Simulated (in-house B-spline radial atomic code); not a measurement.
# Cm⁵⁴⁺: excited configurations

Wanted: excitation energies of Cm⁵⁴⁺ as differences of total energies (ΔSCF).

The numbers are computed with in-house B-spline radial atomic code version 1 (Dirac-Hartree-Fock, average of configuration, Fermi nucleus, basis-set limit), except any that are marked as measured or tabulated.

### Step 1. What is computed

```
element       : curium (Z = 96)
charge        : +54
electrons     : 42
configuration : [Kr] 4d6
Hamiltonian   : Dirac-Coulomb
nucleus       : Fermi, rms radius 5.815 fm
```

The outer shells:

[Kr] 4d6
```
[Kr] core
4d [↑↓][↑ ][↑ ][↑ ][↑ ]
```

The boxes draw the filling by Hund's rule, which heavy ions in jj coupling don't follow; these runs average over all states of the configuration.

The run's settings:

```ini
Z = 96
electrons = 42.0
configuration = [Kr] 4d6
hamiltonian = dirac
method = hf
spin_polarised = False
nucleus = fermi
rms_radius = 5.815319278795736
mass_number = 247
atomic_mass = 247.070352678
speed_of_light = 137.035999084
```

From the earlier run of the reference: total energy -29161.689996 hartree. Levels, eight at most:

```csv
orbital,occupation,energy (eV),<r> (bohr)
3p3/2,4,-7655.54,0.1461
3d3/2,4,-7059.62,0.1258
3d5/2,6,-6834.00,0.1311
4s1/2,2,-4178.70,0.2783
4p1/2,2,-3996.25,0.2737
4p3/2,4,-3626.62,0.3010
4d3/2,2.4,-3360.24,0.2885
4d5/2,3.6,-3287.59,0.2960
```

### Step 2. Run with [Kr] 4d5 7d1

Changes to the settings of step 1:

```diff
@@ -2,3 +2,3 @@
 electrons = 42.0
-configuration = [Kr] 4d6
+configuration = [Kr] 4d5 7d1
 hamiltonian = dirac
```

From the run's result record (rounded, not every field):

```text
status: converged
scf [iteration, energy, orbital gradient]:
  - [1, -28909.7936315, 13.7]
  - [2, -29071.3103856, 1.72]
  - [3, -29074.1101084, 0.734]
  - [4, -29074.6273535, 0.313]
  - [5, -29074.7414915, 0.0457]
  - [6, -29074.7439163, 0.000336]
  - [7, -29074.7439164, 7.34e-06]
  - [8, -29074.7439164, 9.39e-08]
energy [hartree]: {"total": -29074.7439164, "kinetic": 36936.9835293, "nuclear": -71296.9845299, "coulomb": 5665.50397034, "exact_exchange": -380.246886201}
breit [hartree]: {"gaunt": 47.63522, "retardation": -4.906967, "frequency_dependence": -1.243552}
qed [hartree]: {"self_energy": 40.86813, "uehling": -10.89984, "wichmann_kroll": 0.6080489}
recoil [hartree]: 0.03779565
total_with_corrections [hartree]: -29002.6450707
orbitals [hartree, bohr; first row names the columns]:
  - ["name", "occ", "eps", "<r>"]
  - ["1s1/2", 2.0, -4855.9893, 0.012807]
  - ["2s1/2", 2.0, -1016.2719, 0.052854]
  - ["2p1/2", 2.0, -984.29536, 0.042583]
  - ["2p3/2", 4.0, -809.81229, 0.05331]
  - ["3s1/2", 2.0, -340.11538, 0.1364]
  - ["3p1/2", 2.0, -325.84128, 0.1278]
  - ["3p3/2", 4.0, -283.72863, 0.14597]
  - ["3d3/2", 4.0, -261.89709, 0.12569]
  - ["3d5/2", 6.0, -253.58493, 0.131]
  - ["4s1/2", 2.0, -155.36371, 0.27749]
  - ["4p1/2", 2.0, -148.64199, 0.27281]
  - ["4p3/2", 4.0, -134.95246, 0.29989]
  - ["4d3/2", 2.0, -125.3152, 0.28714]
  - ["4d5/2", 3.0, -122.61918, 0.29458]
  - ["7d3/2", 0.4, -35.117648, 1.1234]
  - ["7d5/2", 0.6, -34.737454, 1.1363]
sum_r [bohr^k]: {"-1": 742.8834, "1": 7.7201, "2": 3.073153}
energy_minus_base [hartree]: 86.9460798
energy_minus_base_with_corrections [hartree]: 86.8670076
```

Run time: 0.43 s. Hardware: 1 thread, shared host.

energy_minus_base is the energy less that of the reference run.

Radial density 4πr²n(r) and radial functions P(r) = rR(r):

```csv
r (bohr),4πr²n,4d5/2,7d5/2
0.00138,42.73,0.0001,0.0000
0.00209,67.66,0.0004,0.0002
0.00318,100.1,0.0013,0.0005
0.00484,133.0,0.0041,0.0017
0.00736,151.9,0.0130,0.0054
0.0112,145.6,0.0393,0.0162
0.0170,133.1,0.1110,0.0456
0.0259,156.7,0.2876,0.1174
0.0394,187.0,0.6426,0.2580
0.0600,154.4,1.1406,0.4375
0.0912,163.1,1.3335,0.4365
0.139,143.7,0.3946,-0.0677
0.211,68.43,-1.4586,-0.5952
0.321,56.74,-2.0306,0.2119
0.488,7.204,-0.8064,0.4640
0.743,0.7926,-0.0730,-0.8723
1.13,1.229,-0.0006,1.0913
1.72,0.2282,0.0001,0.4888
2.61,6.051e-05,0.0000,0.0082
3.98,4.996e-11,0.0000,0.0000
```

Clear maxima of the radial density (full grid of the record): 0.0074, 0.039, 0.11, 1.4 bohr.

X-ray form factor of the spherical density:

```csv
sinθ/λ (1/Å),f (electrons)
0,42.000
0.1,41.778
0.2,41.163
0.3,40.278
0.4,39.252
0.6,37.011
0.8,34.439
1,31.491
1.4,25.665
1.8,20.939
2.5,15.640
4,9.519
6,5.478
```

### Step 3. Configuration [Ar] 3d9 4s2 4p6 4d6 5s1

Changes to the settings of step 2:

```diff
@@ -2,3 +2,3 @@
 electrons = 42.0
-configuration = [Kr] 4d5 7d1
+configuration = [Ar] 3d9 4s2 4p6 4d6 5s1
 hamiltonian = dirac
```

Main fields:

```text
status: converged
scf [iteration, energy, orbital gradient]:
  - [1, -28830.7348395, 13.1]
  - [2, -28990.9157252, 1.54]
  - [3, -28993.7276496, 0.657]
  - [4, -28994.2444004, 0.28]
  - [5, -28994.3581343, 0.0407]
  - [6, -28994.3605429, 0.00031]
  - [7, -28994.360543, 7.27e-06]
  - [8, -28994.360543, 9.29e-08]
energy [hartree]: {"total": -28994.360543, "kinetic": 36879.6558296, "nuclear": -71122.7797899, "coulomb": 5622.03057312, "exact_exchange": -373.267155848}
breit [hartree]: {"gaunt": 47.43769, "retardation": -4.888421, "frequency_dependence": -1.241967}
qed [hartree]: {"self_energy": 40.96697, "uehling": -10.92712, "wichmann_kroll": 0.6094863}
recoil [hartree]: 0.03785492
total_with_corrections [hartree]: -28922.3660413
orbitals [hartree, bohr; first row names the columns]:
  - ["name", "occ", "eps", "<r>"]
  - ["1s1/2", 2.0, -4858.1858, 0.012807]
  - ["2s1/2", 2.0, -1018.5318, 0.052837]
  - ["2p1/2", 2.0, -986.5476, 0.042571]
  - ["2p3/2", 4.0, -812.01173, 0.053284]
  - ["3s1/2", 2.0, -341.11356, 0.13607]
  - ["3p1/2", 2.0, -326.87077, 0.12746]
  - ["3p3/2", 4.0, -284.51037, 0.14555]
  - ["3d3/2", 3.6, -263.23033, 0.12508]
  - ["3d5/2", 5.4, -254.84966, 0.13034]
  - ["4s1/2", 2.0, -155.20528, 0.27655]
  - ["4p1/2", 2.0, -148.50007, 0.27181]
  - ["4p3/2", 4.0, -134.69459, 0.29895]
  - ["4d3/2", 2.4, -125.00529, 0.28609]
  - ["4d5/2", 3.6, -122.27923, 0.29358]
  - ["5s1/2", 1.0, -86.785343, 0.4793]
sum_r [bohr^k]: {"-1": 741.0693, "1": 7.208283, "2": 1.959942}
energy_minus_base [hartree]: 167.329453
energy_minus_base_with_corrections [hartree]: 167.146037
```

Wall time 0.36 s (1 thread, shared host).

### Step 4. Run with [Ar] 3d10 4s2 4p5 4d6 7f1

Changes to the settings of step 3:

```diff
@@ -2,3 +2,3 @@
 electrons = 42.0
-configuration = [Ar] 3d9 4s2 4p6 4d6 5s1
+configuration = [Ar] 3d10 4s2 4p5 4d6 7f1
 hamiltonian = dirac
```

Main fields:

```text
status: converged
scf [iteration, energy, orbital gradient]:
  - [1, -28892.3083817, 14.1]
  - [2, -29053.3374807, 1.76]
  - [3, -29056.3315872, 0.747]
  - [4, -29056.8779324, 0.317]
  - [5, -29056.9964538, 0.0478]
  - [6, -29056.9991668, 0.000529]
  - [7, -29056.999167, 5.22e-06]
  - [8, -29056.999167, 6.69e-08]
energy [hartree]: {"total": -29056.999167, "kinetic": 36900.969636, "nuclear": -71243.0400537, "coulomb": 5663.14642559, "exact_exchange": -378.075174841}
breit [hartree]: {"gaunt": 47.49984, "retardation": -4.88912, "frequency_dependence": -1.233414}
qed [hartree]: {"self_energy": 40.83794, "uehling": -10.89625, "wichmann_kroll": 0.6077896}
recoil [hartree]: 0.03778793
total_with_corrections [hartree]: -28985.0345986
orbitals [hartree, bohr; first row names the columns]:
  - ["name", "occ", "eps", "<r>"]
  - ["1s1/2", 2.0, -4856.3963, 0.012807]
  - ["2s1/2", 2.0, -1016.3243, 0.052849]
  - ["2p1/2", 2.0, -984.38845, 0.042581]
  - ["2p3/2", 4.0, -809.85301, 0.053309]
  - ["3s1/2", 2.0, -340.07723, 0.13641]
  - ["3p1/2", 2.0, -325.78467, 0.12791]
  - ["3p3/2", 4.0, -283.6786, 0.14615]
  - ["3d3/2", 4.0, -261.8883, 0.12569]
  - ["3d5/2", 6.0, -253.57655, 0.131]
  - ["4s1/2", 2.0, -155.17577, 0.27751]
  - ["4p1/2", 1.6667, -148.6912, 0.27271]
  - ["4p3/2", 3.3333, -135.01926, 0.2997]
  - ["4d3/2", 2.4, -125.20721, 0.28723]
  - ["4d5/2", 3.6, -122.51425, 0.29464]
  - ["7f5/2", 0.42857, -33.135955, 1.1357]
  - ["7f7/2", 0.57143, -33.010375, 1.1406]
sum_r [bohr^k]: {"-1": 742.3214, "1": 7.728804, "2": 3.103844}
energy_minus_base [hartree]: 104.690829
energy_minus_base_with_corrections [hartree]: 104.47748
```

Wall time 0.52 s (1 thread, shared host).

### Step 5. [Ar] 3d9 4s2 4p6 4d6 6d1

Changes to the settings of step 4:

```diff
@@ -2,3 +2,3 @@
 electrons = 42.0
-configuration = [Ar] 3d10 4s2 4p5 4d6 7f1
+configuration = [Ar] 3d9 4s2 4p6 4d6 6d1
 hamiltonian = dirac
```

Main fields:

```text
status: converged
scf [iteration, energy, orbital gradient]:
  - [1, -28792.1956376, 13.3]
  - [2, -28953.00913, 1.56]
  - [3, -28955.6974043, 0.668]
  - [4, -28956.1956803, 0.286]
  - [5, -28956.3065189, 0.0407]
  - [6, -28956.3087631, 0.000313]
  - [7, -28956.3087633, 7.37e-06]
  - [8, -28956.3087633, 7.82e-08]
energy [hartree]: {"total": -28956.3087633, "kinetic": 36821.4142269, "nuclear": -70993.9291054, "coulomb": 5588.75793901, "exact_exchange": -372.551823818}
breit [hartree]: {"gaunt": 47.37427, "retardation": -4.881362, "frequency_dependence": -1.243639}
qed [hartree]: {"self_energy": 40.88406, "uehling": -10.90421, "wichmann_kroll": 0.608292}
recoil [hartree]: 0.03779553
total_with_corrections [hartree]: -28884.4335501
orbitals [hartree, bohr; first row names the columns]:
  - ["name", "occ", "eps", "<r>"]
  - ["1s1/2", 2.0, -4859.2261, 0.012807]
  - ["2s1/2", 2.0, -1019.4027, 0.052837]
  - ["2p1/2", 2.0, -987.46991, 0.042569]
  - ["2p3/2", 4.0, -812.90815, 0.053281]
  - ["3s1/2", 2.0, -341.89366, 0.13608]
  - ["3p1/2", 2.0, -327.68871, 0.12745]
  - ["3p3/2", 4.0, -285.31457, 0.14553]
  - ["3d3/2", 3.6, -264.05501, 0.12505]
  - ["3d5/2", 5.4, -255.67028, 0.13031]
  - ["4s1/2", 2.0, -155.84497, 0.27645]
  - ["4p1/2", 2.0, -149.19429, 0.27163]
  - ["4p3/2", 4.0, -135.36348, 0.29861]
  - ["4d3/2", 2.4, -125.70204, 0.28573]
  - ["4d5/2", 3.6, -122.96887, 0.29319]
  - ["6d3/2", 0.4, -49.105365, 0.78993]
  - ["6d5/2", 0.6, -48.474411, 0.80091]
sum_r [bohr^k]: {"-1": 739.7267, "1": 7.520958, "2": 2.414188}
energy_minus_base [hartree]: 205.381233
energy_minus_base_with_corrections [hartree]: 205.078528
```

Wall time 0.41 s (1 thread, shared host).

### Step 6. Configuration [Ar] 3d10 4s2 4p5 4d6 6s1

Changes to the settings of step 5:

```diff
@@ -2,3 +2,3 @@
 electrons = 42.0
-configuration = [Ar] 3d9 4s2 4p6 4d6 6d1
+configuration = [Ar] 3d10 4s2 4p5 4d6 6s1
 hamiltonian = dirac
```

Main fields:

```text
status: converged
scf [iteration, energy, orbital gradient]:
  - [1, -28916.0561137, 14.1]
  - [2, -29076.3267759, 1.76]
  - [3, -29079.3716606, 0.744]
  - [4, -29079.9252532, 0.315]
  - [5, -29080.0447031, 0.0479]
  - [6, -29080.0475014, 0.000508]
  - [7, -29080.0475016, 3.85e-06]
  - [8, -29080.0475016, 4.31e-08]
energy [hartree]: {"total": -29080.0475016, "kinetic": 36934.9675804, "nuclear": -71320.3529165, "coulomb": 5683.65971415, "exact_exchange": -378.3218797}
breit [hartree]: {"gaunt": 47.54015, "retardation": -4.89393, "frequency_dependence": -1.232676}
qed [hartree]: {"self_energy": 40.88115, "uehling": -10.90803, "wichmann_kroll": 0.6084034}
recoil [hartree]: 0.03784135
total_with_corrections [hartree]: -29008.0145826
orbitals [hartree, bohr; first row names the columns]:
  - ["name", "occ", "eps", "<r>"]
  - ["1s1/2", 2.0, -4855.7464, 0.012807]
  - ["2s1/2", 2.0, -1015.781, 0.05285]
  - ["2p1/2", 2.0, -983.81352, 0.042583]
  - ["2p3/2", 4.0, -809.29792, 0.053311]
  - ["3s1/2", 2.0, -339.60479, 0.13641]
  - ["3p1/2", 2.0, -325.29283, 0.12792]
  - ["3p3/2", 4.0, -283.19443, 0.14616]
  - ["3d3/2", 4.0, -261.39281, 0.1257]
  - ["3d5/2", 6.0, -253.08401, 0.13102]
  - ["4s1/2", 2.0, -154.75077, 0.2775]
  - ["4p1/2", 1.6667, -148.24718, 0.27276]
  - ["4p3/2", 3.3333, -134.58221, 0.29979]
  - ["4d3/2", 2.4, -124.76224, 0.28732]
  - ["4d5/2", 3.6, -122.07154, 0.29474]
  - ["6s1/2", 1.0, -56.113408, 0.73836]
sum_r [bohr^k]: {"-1": 743.127, "1": 7.329835, "2": 2.247309}
energy_minus_base [hartree]: 81.6424946
energy_minus_base_with_corrections [hartree]: 81.4974957
```

It took 0.38 s on 1 thread, shared host.

### Step 7. All configurations in order

| net move | configuration | energy above the reference (eV) | with Breit, QED, recoil (eV) | largest <r> (bohr) |
| --- | --- | --- | --- | --- |
| 4p → 6s | [Ar] 3d10 4s2 4p5 4d6 6s1 | 2221.61 | 2217.66 | 0.738 |
| 4d → 7d | [Kr] 4d5 7d1 | 2365.92 | 2363.77 | 1.14 |
| 4p → 7f | [Ar] 3d10 4s2 4p5 4d6 7f1 | 2848.78 | 2842.98 | 1.14 |
| 3d → 5s | [Ar] 3d9 4s2 4p6 4d6 5s1 | 4553.27 | 4548.28 | 0.479 |
| 3d → 6d | [Ar] 3d9 4s2 4p6 4d6 6d1 | 5588.71 | 5580.47 | 0.801 |

Quantum defects of the promoted electron, δ = n − ζ/√(−2ε) with ζ = 55 and ε its orbital energy in hartree:

| promotion | δ |
| --- | --- |
| 4p → 6s | 0.808 |
| 4d → 7d | 0.416 |
| 4p → 7f | 0.237 |
| 3d → 5s | 0.825 |
| 3d → 6d | 0.429 |

At the bottom stands 4p → 6s (2221.61 eV), at the top 3d → 6d (5588.71 eV). 2 of them lie more than 2 % above the ionisation threshold that Koopmans' theorem gives (3287.59 eV), where such states can decay by emitting an electron. Of those tabulated, the defect is largest for 5s (0.83) and least for 7f (0.24); at this charge much of the defect is relativistic. Two partly filled shells share a symmetry and can mix in the average, which may lower the energy, for: 4d → 7d; 3d → 5s; 3d → 6d. These are averages over configurations, without correlation, not spectroscopic levels.
